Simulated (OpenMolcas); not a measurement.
# [FeH10O6]2+ ([FeO(H2O)5]2+) in OpenMolcas

Wanted: the excited states of [FeH10O6]2+ ([FeO(H2O)5]2+).

Program for the calculation: OpenMolcas 26.06.

## 1. The structure to begin with

The species is [FeH10O6]2+ (17 atoms), meant as a triplet with charge +2. SMILES: `[O]=[Fe+2](<-[OH2])(<-[OH2])(<-[OH2])(<-[OH2])<-[OH2]`. The shape comes from GFN2-xTB, which is rough for such elements, and wasn't checked as a minimum. This is one conformer, not always the lowest.

Bond lengths: Fe1–O2 1.529 Å, Fe1–O3 1.882 Å, Fe1–O6 1.914 Å, Fe1–O9 1.915 Å, Fe1–O12 1.906 Å, Fe1–O15 1.912 Å, O3–H4 0.966 Å, O3–H5 0.966 Å, O6–H7 0.967 Å, O6–H8 0.971 Å, O9–H10 0.972 Å, O9–H11 0.967 Å, O12–H13 0.971 Å, O12–H14 0.969 Å, O15–H16 0.972 Å, O15–H17 0.968 Å. Some angles: O2–Fe1–O3 179.9°, O2–Fe1–O6 88.7°, O2–Fe1–O9 88.7°, O2–Fe1–O12 90.3°, O2–Fe1–O15 89.4°, O3–Fe1–O6 91.3°, O3–Fe1–O9 91.4°, O3–Fe1–O12 89.8°, O3–Fe1–O15 90.6°, O6–Fe1–O9 177.3°.

## 2. The run

The input, step13.inp:

```
* FeH10O6 CASPT2
>>> EXPORT MOLCAS_PRINT=2

&GATEWAY
  BasisSet
  Fe.ANO-RCC-VDZP....
  Fe1 0.015580 -0.000620 0.150160 angstrom
  End of Basis
  BasisSet
  O.ANO-RCC-VDZP....
  O2 0.171450 -0.050690 1.670630 angstrom
  O3 -0.176230 0.058050 -1.720710 angstrom
  O6 1.914850 -0.177860 -0.006250 angstrom
  O9 -1.876340 0.163760 0.394880 angstrom
  O12 0.145310 1.900620 0.190780 angstrom
  O15 -0.130520 -1.907060 0.123980 angstrom
  End of Basis
  BasisSet
  H.ANO-RCC-VDZP....
  H4 -0.247410 0.848650 -2.271280 angstrom
  H5 -0.235420 -0.689360 -2.329240 angstrom
  H7 2.507050 0.446550 -0.447290 angstrom
  H8 2.286920 -0.336830 0.876850 angstrom
  H10 -2.052270 0.231820 1.348030 angstrom
  H11 -2.544360 -0.434960 0.032820 angstrom
  H13 0.610960 2.206860 0.985690 angstrom
  H14 -0.667170 2.428740 0.165580 angstrom
  H16 -0.321470 -2.224900 1.022130 angstrom
  H17 0.599060 -2.462790 -0.186750 angstrom
  End of Basis
  RICD

&SEWARD
  Relativistic = R02E00

&RASSCF
  FileOrb = $CurrDir/step2.RasOrb
  Spin = 3
  Nactel = 4 0 0
  Inactive = 39
  Ras2 = 5
  CIRoot = 10 10 1
  OrbListing = Nothing

&CASPT2
  Multistate = all
```

Run with:

```bash
$ export MOLCAS_MEM=2
$ pymolcas step13.inp > step13.log
```

Log:

```text
--- Start Module: gateway ---

                                              &GATEWAY

                       available to each process: 2.0 MB of memory, 1 thread

---------------------------------------------------------------------------------------------
  Nr.	 Label		Type		Offset		Length	   Atime	  Address
---------------------------------------------------------------------------------------------
  1	FILETABL    	CHAR	-74644690334472	       26929           5	[0xaaaab53be060]
  2	DBSC        	CHAR	    -238785368	     1456001          58	[0xee8e3940c010]
---------------------------------------------------------------------------------------------
Maximal available memory for Molcas = 517070
 ?mma_allo_?D: error: out-of-memory
 label: Shells
  available (kB):          517
  required  (kB):          792

--- Stop Module: gateway /rc=-6 ---

.########################.
.# Non-zero return code #.
.########################.

    Timing: Wall=0.04 User=0.03 System=0.01
```

Wall time 0.3 s (1 thread of Arm Neoverse V1, shared host); peak memory 0.085 GiB.

## 3. Reading the log

The program stopped with an error.

The log says `?mma_allo_?D: error: out-of-memory`. What is wrong: too little memory is allowed.
